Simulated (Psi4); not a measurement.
# PBE/def2-TZVP (core potential, sweep point 8) run of RuO4 (ruthenium tetroxide)

Aim: the vertical ionisation energy of RuO4 (ruthenium tetroxide) at PBE/def2-TZVP (core potential, sweep point 8), from 2 runs. 

The results are computed with Psi4 1.11.

4 further runs of the same task are left out: 4 that didn't finish. Runs told in other sessions of the task aren't counted.

### Step 1. Starting point

The species is RuO4 (5 atoms), meant as a singlet with charge 0. SMILES: `[O]=[Ru](=[O])(=[O])=[O]`. Geometry: relaxed at PBE0-D4/def2-TZVP.

Bond lengths: O1–Ru2 1.663 Å, Ru2–O3 1.663 Å, Ru2–O4 1.663 Å, Ru2–O5 1.663 Å. Angles: O1–Ru2–O3 109.5°, O1–Ru2–O4 109.5°, O1–Ru2–O5 109.5°, O3–Ru2–O4 109.5°, O3–Ru2–O5 109.5°, O4–Ru2–O5 109.5°.

### Step 2. A single-point energy at PBE/def2-TZVP (core potential, sweep point 8)

job.in reads:

```
memory 1600 MB

molecule {
  0 1
  O     -0.839900    -0.286700     1.406400
  Ru     0.000000     0.000000     0.000000
  O      1.399200    -0.898800    -0.003100
  O     -0.938400    -0.430700    -1.303700
  O      0.379100     1.616200    -0.099600
  symmetry c1
}

set {
  basis def2-TZVP
  reference rks
  puream true
  scf_type direct
  dft_radial_points 99
  dft_spherical_points 590
}

result, w = energy('pbe', return_wfn=True)
```

On the command line:

```
$ psi4 -n 1 job.in job.out
```

job.out:

```text
[...]
    !!!  WARNING: ECP capability is in beta. Please check occupations closely.  !!!
[...]
  Running in c1 symmetry.
[...]
  Nuclear repulsion =  237.743968234940013
[...]
  Multiplicity = 1
[...]
  Nalpha       = 24
  Nbeta        = 24
[...]
    Number of basis functions: 164
[...]
   @DF-RKS iter   1:  -392.52434360293040    2.50860e+00   1.72720e-02 DIIS/ADIIS
[...]
   @RKS iter  17:  -395.68529306489512   -1.18808e-08   5.09999e-07 DIIS
[...]
    Orbital Energies [Eh]
    ---------------------
    Doubly Occupied:
       1A    -18.843391     2A    -18.843381     3A    -18.843336
       4A    -18.843284     5A     -3.123375     6A     -2.008016
       7A     -2.008011     8A     -2.008008     9A     -0.926845
      10A     -0.916670    11A     -0.916651    12A     -0.916619
      13A     -0.498610    14A     -0.498608    15A     -0.493707
      16A     -0.493699    17A     -0.493688    18A     -0.387981
      19A     -0.353853    20A     -0.353850    21A     -0.353848
      22A     -0.326448    23A     -0.326433    24A     -0.326422
[...]
  @RKS Final Energy:  -395.68529306489512
   => Energetics <=
    Nuclear Repulsion Energy =            237.7439682349400130
    One-Electron Energy =               -1049.4076498075560266
    Two-Electron Energy =                 459.9475872047264602
    DFT Exchange-Correlation Energy =     -43.9691986970055240
    Empirical Dispersion Energy =           0.0000000000000000
    VV10 Nonlocal Energy =                  0.0000000000000000
    Total Energy =                       -395.6852930648951201
[...]
 Multipole Moments:
 ------------------------------------------------------------------------------------
     Multipole            Electronic (a.u.)      Nuclear  (a.u.)        Total (a.u.)
 ------------------------------------------------------------------------------------
 L = 1.  Multiply by 2.5417464519 to convert [e a0] to [Debye]
 Dipole X            :         -0.0001666            0.0000000           -0.0001666
 Dipole Y            :          0.0016097            0.0000000            0.0016097
 Dipole Z            :         -0.0006607            0.0000000           -0.0006607
 Magnitude           :                                                    0.0017480
[...]
```

Wall time 35 s (1 thread of Intel Xeon Platinum 8259CL at 2.50GHz (Skylake/Cascade Lake), shared host); peak memory 1.3 GiB.

### Step 3. The doublet cation, same level

o4ru.dat reads:

```
memory 1600 MB

molecule geom {
  1 2
  O     -0.839900    -0.286700     1.406400
  Ru     0.000000     0.000000     0.000000
  O      1.399200    -0.898800    -0.003100
  O     -0.938400    -0.430700    -1.303700
  O      0.379100     1.616200    -0.099600
  symmetry c1
}

set basis def2-TZVP
set reference uks
set puream true
set scf_type direct
set dft_radial_points 99
set dft_spherical_points 590
set maxiter 100

E = energy('pbe')
print_variables()
```

On the command line:

```
$ psi4 -i o4ru.dat -o o4ru.out -n 1
```

o4ru.out:

```text
[...]
    !!!  WARNING: ECP capability is in beta. Please check occupations closely.  !!!
[...]
  Running in c1 symmetry.
[...]
  Nuclear repulsion =  237.743968234940013
[...]
  Multiplicity = 2
[...]
  Nalpha       = 24
  Nbeta        = 23
[...]
    Number of basis functions: 164
[...]
   @DF-UKS iter   1:  -392.20791527284103    2.82503e+00   1.64237e-02 DIIS/ADIIS
[...]
   @UKS iter  53:  -395.23225350268518   -3.07818e-09   9.09979e-07 DIIS
[...]
   @S^2 Observed:                7.606117776E-01
[...]
    Orbital Energies [Eh]
    ---------------------
    Alpha Occupied:
       1A    -19.137221     2A    -19.136743     3A    -19.136144
       4A    -19.135629     5A     -3.388485     6A     -2.273644
       7A     -2.273623     8A     -2.273262     9A     -1.206749
      10A     -1.197417    11A     -1.196903    12A     -1.196163
      13A     -0.772808    14A     -0.763032    15A     -0.760903
      16A     -0.760859    17A     -0.758459    18A     -0.653009
      19A     -0.631329    20A     -0.631299    21A     -0.618520
      22A     -0.616338    23A     -0.598167    24A     -0.598135
    Alpha Virtual:
      25A     -0.478020    26A     -0.465116    27A     -0.384819
[...]
  @UKS Final Energy:  -395.23225350268518
   => Energetics <=
    Nuclear Repulsion Energy =            237.7439682349400130
    One-Electron Energy =               -1036.3522735773417480
    Two-Electron Energy =                 446.9513349502877873
    DFT Exchange-Correlation Energy =     -43.5752831105711920
    Empirical Dispersion Energy =           0.0000000000000000
    VV10 Nonlocal Energy =                  0.0000000000000000
    Total Energy =                       -395.2322535026851824
  UHF NO Occupations:
  HONO-2 :   22  A 1.9987359
  HONO-1 :   23  A 1.9976701
[...]
 Multipole Moments:
 ------------------------------------------------------------------------------------
     Multipole            Electronic (a.u.)      Nuclear  (a.u.)        Total (a.u.)
 ------------------------------------------------------------------------------------
 L = 1.  Multiply by 2.5417464519 to convert [e a0] to [Debye]
 Dipole X            :         -0.0039285            0.0000000           -0.0039285
 Dipole Y            :          0.0028284            0.0000000            0.0028284
 Dipole Z            :         -0.0041106            0.0000000           -0.0041106
 Magnitude           :                                                    0.0063505
[...]
```

Wall time 2.5 min (1 thread of Intel Xeon Platinum 8259CL at 2.50GHz (Skylake/Cascade Lake), shared host); peak memory 1.3 GiB.

### Step 4. Summary of results

Level: PBE/def2-TZVP (core potential, sweep point 8).

| quantity | value |
| --- | --- |
| singlet RuO4: total energy | -395.68529 Eh |
| singlet RuO4: dipole moment | 0.00 D |
| singlet RuO4: HOMO energy | -8.88 eV |
| singlet RuO4: LUMO energy | -5.44 eV |
| singlet RuO4: HOMO–LUMO gap | 3.44 eV |
| doublet cation: total energy | -395.23225 Eh |
| doublet cation: HOMO energy (highest over α and β) | -15.93 eV |
| doublet cation: LUMO energy (lowest over α and β) | -15.79 eV |
| doublet cation: ⟨S²⟩ | 0.761 |
| vertical ionisation energy (to the doublet cation) | 12.328 eV |

In words: Removing an electron at fixed nuclei costs 12.33 eV (1189 kJ/mol). −ε(HOMO) before ionisation, 8.88 eV, is 3.45 eV below this ionisation energy.
